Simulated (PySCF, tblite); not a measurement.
# C6H8Ge, a complex of two parts: infrared bands, interaction energy and NMR shifts, part 4 of 4

tblite 0.8.0 and PySCF 2.14.0. Atoms count from 0, parts from 1. The steps go on from the part before.

## (10) Interaction energy: minimum 2 of the search, PBE0-D3(BJ)/def2-SVPD

Job settings and geometry (Å):

```
{"job": {"kind": "inter", "xc": "PBE0", "basis": "def2-SVPD", "disp": "d3bj"}, "charge": 0, "multiplicity": 1, "parts": [{"atoms": "0-2", "charge": 0, "multiplicity": 1}, {"atoms": "3-14", "charge": 0, "multiplicity": 1}]}
Ge     0.444696     0.966240     0.528163
H     -0.764937    -0.098159     0.687026
H      1.352014    -0.078352     1.353682
C     -0.412069     0.376303     3.871054
C     -0.790607     1.438656     3.064559
C      0.112723     2.462685     2.799810
C      1.387956     2.422108     3.352877
C      1.757836     1.361657     4.157174
C      0.856784     0.340084     4.418568
H     -1.114979    -0.416043     4.080462
H     -1.795814     1.489299     2.669563
H     -0.204256     3.331598     2.236879
H      2.083693     3.226518     3.161360
H      2.749172     1.331200     4.585011
H      1.148015    -0.485894     5.050157
```

With the program's defaults for keys left out, this is: PBE0-D3(BJ)/def2-SVPD interaction energy, counterpoise and uncorrected, gas phase.

The log of the run:

```text
part 1, own basis, geometry of the cluster
coarse grid: 12360 points
cycle   1  E = -2077.6013252112  dE = -7.947e-01  |g| = 3.050e-01  |ddm| = 1.445e+00
cycle   2  E = -2077.6023018788  dE = -9.767e-04  |g| = 3.206e-01  |ddm| = 5.928e-01
cycle   3  E = -2077.6139111749  dE = -1.161e-02  |g| = 7.944e-03  |ddm| = 2.393e-01
cycle   4  E = -2077.6139288418  dE = -1.767e-05  |g| = 3.096e-03  |ddm| = 1.902e-02
cycle   5  E = -2077.6139336214  dE = -4.780e-06  |g| = 2.747e-04  |ddm| = 5.732e-03
final grid: 23784 points
cycle   6  E = -2077.6139219344  dE = -2.772e-08  |g| = 1.617e-04  |ddm| = 1.027e-03
cycle   7  E = -2077.6139219416  dE = -7.197e-09  |g| = 1.079e-04  |ddm| = 4.722e-04
cycle   8  E = -2077.6139219478  dE = -6.197e-09  |g| = 1.620e-05  |ddm| = 1.890e-04
cycle   9  E = -2077.6139219478  dE = -2.956e-11  |g| = 1.425e-06  |ddm| = 1.384e-05
converged SCF energy = -2077.6139219478

part 2, own basis, geometry of the cluster
coarse grid: 10240 points
cycle   1  E = -231.7437031664  dE =  9.369e-01  |g| = 3.148e-01  |ddm| = 2.459e+01
cycle   2  E = -231.7416607533  dE =  2.042e-03  |g| = 3.411e-01  |ddm| = 5.188e+00
cycle   3  E = -231.7735591268  dE = -3.190e-02  |g| = 1.948e-02  |ddm| = 2.256e+00
cycle   4  E = -231.7736318434  dE = -7.272e-05  |g| = 7.482e-03  |ddm| = 2.115e-01
cycle   5  E = -231.7736382300  dE = -6.387e-06  |g| = 5.566e-03  |ddm| = 3.872e-02
cycle   6  E = -231.7736473707  dE = -9.141e-06  |g| = 1.085e-04  |ddm| = 1.558e-02
final grid: 99480 points
cycle   7  E = -231.8080088627  dE = -2.328e-05  |g| = 6.225e-03  |ddm| = 2.444e-01
cycle   8  E = -231.8080069785  dE =  1.884e-06  |g| = 6.899e-03  |ddm| = 1.128e-01
cycle   9  E = -231.8080199464  dE = -1.297e-05  |g| = 2.522e-04  |ddm| = 4.690e-02
cycle  10  E = -231.8080199597  dE = -1.334e-08  |g| = 8.035e-05  |ddm| = 2.191e-03
cycle  11  E = -231.8080199605  dE = -7.362e-10  |g| = 6.278e-05  |ddm| = 5.160e-04
cycle  12  E = -231.8080199616  dE = -1.154e-09  |g| = 3.913e-06  |ddm| = 2.123e-04
cycle  13  E = -231.8080199616  dE = -3.070e-12  |g| = 9.553e-07  |ddm| = 1.474e-05
converged SCF energy = -231.8080199616

part 1, own basis, relaxed alone: E = -2077.6139634969 (as before)

part 2, own basis, relaxed alone: E = -231.8082116603 (as before)

cluster
final grid: 123264 points
cycle   1  E = -2309.4330786189  dE = -2.298e-02  |g| = 8.314e-02  |ddm| = 4.014e+00
cycle   2  E = -2309.4318980963  dE =  1.181e-03  |g| = 1.106e-01  |ddm| = 9.376e-01
cycle   3  E = -2309.4355510053  dE = -3.653e-03  |g| = 2.438e-02  |ddm| = 4.536e-01
cycle   4  E = -2309.4357200346  dE = -1.690e-04  |g| = 5.441e-03  |ddm| = 8.334e-02
cycle   5  E = -2309.4357300207  dE = -9.986e-06  |g| = 2.436e-03  |ddm| = 2.921e-02
cycle   6  E = -2309.4357313286  dE = -1.308e-06  |g| = 4.340e-04  |ddm| = 1.131e-02
cycle   7  E = -2309.4357313855  dE = -5.688e-08  |g| = 1.694e-04  |ddm| = 2.619e-03
cycle   8  E = -2309.4357313932  dE = -7.735e-09  |g| = 8.502e-05  |ddm| = 9.504e-04
cycle   9  E = -2309.4357313955  dE = -2.238e-09  |g| = 2.591e-05  |ddm| = 3.658e-04
cycle  10  E = -2309.4357313957  dE = -1.946e-10  |g| = 8.014e-06  |ddm| = 9.280e-05
converged SCF energy = -2309.4357313957

part 1 in the basis of the cluster
final grid: 123264 points
cycle   1  E = -2077.6147102933  dE = -7.922e-04  |g| = 1.818e-03  |ddm| = 1.634e+00
cycle   2  E = -2077.6147118233  dE = -1.530e-06  |g| = 1.141e-03  |ddm| = 6.713e-02
cycle   3  E = -2077.6147119292  dE = -1.059e-07  |g| = 3.621e-04  |ddm| = 3.044e-03
cycle   4  E = -2077.6147119436  dE = -1.439e-08  |g| = 2.250e-05  |ddm| = 2.086e-03
cycle   5  E = -2077.6147119437  dE = -1.728e-10  |g| = 5.067e-06  |ddm| = 1.403e-04
converged SCF energy = -2077.6147119437

part 2 in the basis of the cluster
final grid: 123264 points
cycle   1  E = -231.8093103948  dE = -1.293e-03  |g| = 3.150e-03  |ddm| = 2.690e+00
cycle   2  E = -231.8093161129  dE = -5.718e-06  |g| = 1.097e-03  |ddm| = 1.203e-01
cycle   3  E = -231.8093162257  dE = -1.128e-07  |g| = 8.923e-04  |ddm| = 1.239e-02
cycle   4  E = -231.8093164204  dE = -1.947e-07  |g| = 3.424e-04  |ddm| = 3.933e-03
cycle   5  E = -231.8093164538  dE = -3.340e-08  |g| = 4.624e-05  |ddm| = 1.128e-03
cycle   6  E = -231.8093164544  dE = -6.028e-10  |g| = 9.229e-06  |ddm| = 3.493e-04
converged SCF energy = -231.8093164544

Interaction energy (kcal/mol)
  counterpoise      -10.805
  uncorrected       -12.119
  dispersion part    -3.462
  deformation         0.148
  binding           -10.657

Decomposition of the uncorrected value (kcal/mol)
  electrostatic     -14.571
  Pauli              22.001
  orbital           -16.088
  dispersion         -3.462

Charge of each part in the cluster: -0.093 0.093
```

It took 84 s on 1 thread of Arm Neoverse N1, shared host; peak memory 0.69 GiB.

Counterpoise interaction energy: -10.81 kcal/mol.

## (11) Comparing the runs

Energies in kcal/mol, with wall time:

| run | counterpoise | BSSE | electrostatic | Pauli | orbital | dispersion | time |
| --- | --- | --- | --- | --- | --- | --- | --- |
| PBE0-D3(BJ)/def2-SVPD | -10.58 | 1.35 | -14.34 | 19.51 | -13.61 | -3.49 | 94 s |
| TPSSh-D3(BJ)/def2-SVPD | -11.30 | 1.33 | -13.73 | 20.09 | -14.29 | -4.70 | 2.7 min |
| TPSS-D3(BJ)/6-31G* | -11.88 | 1.69 | -11.03 | 17.27 | -14.92 | -4.89 | 80 s |
| minimum 2 of the search, PBE0-D3(BJ)/def2-SVPD | -10.81 | 1.31 | -14.57 | 22.00 | -16.09 | -3.46 | 84 s |

## (12) Outcome

What follows sums up all 4 parts.

| quantity | value |
| --- | --- |
| binding energy (GFN2-xTB) | -7.93 kcal/mol |
| strongest single infrared mode (GFN2-xTB) | 1432 cm⁻¹ |
| interaction energy, counterpoise (PBE0-D3(BJ)/def2-SVPD) | -10.58 kcal/mol |
| superposition error | 1.35 kcal/mol |
| binding energy (with deformation) | -10.32 kcal/mol |
| ΔG of binding, 298 K, 1 atm (xTB thermal terms) | -0.8 kcal/mol |
| 13C shifts against TMS (PBE0/pcSseg-1) | 139.3, 137.3, 136.5, 136.4, 131.8, 122.4 ppm |
| 1H shifts against TMS (PBE0/pcSseg-1) | 9.24, 9.18, 7.90, 7.84, 7.74, 7.67, 7.53, 7.19 ppm |
| 73Ge shifts against GeMe4 (PBE0/pcSseg-1) | 703 ppm |
| largest proton shift on binding | H1, -4.59 ppm |
| range of the interaction energy over the runs of this table | -11.88 to -10.58 kcal/mol |
| runs | 9, of which 1 failed and 1 ended on unsound input |

**Reading.** In the structure that the search hands on, at its xTB geometry, the leading contact, judged by the atoms' radii, is Ge0···C6 (inside the van der Waals sum, 2.81 Å). At GFN2-xTB the lowest mode is imaginary (31i cm⁻¹), so the geometry is not a minimum there. The attractive terms split as electrostatic 46 %, orbital 43 %, dispersion 11 %, against 19.51 kcal/mol of Pauli repulsion. With harmonic xTB thermal terms the free energy of binding in the gas phase is about -0.8 kcal/mol; soft modes make that rough, and the xTB geometry has an imaginary mode. The geometry is that of tight binding, not a minimum at this level, so the binding values are rough. A part with a negative deformation was relaxed at another level. On binding (GIAO PBE0/pcSseg-1 NMR shielding, non-relativistic, gas phase), H1 moves most among the protons, 4.59 ppm upfield. The interaction energy runs from -11.88 (TPSS-D3(BJ)/6-31G*) to -10.58 kcal/mol (PBE0-D3(BJ)/def2-SVPD). Spin-orbit coupling is left out, which matters for shieldings and couplings at and beside the heavy atoms.
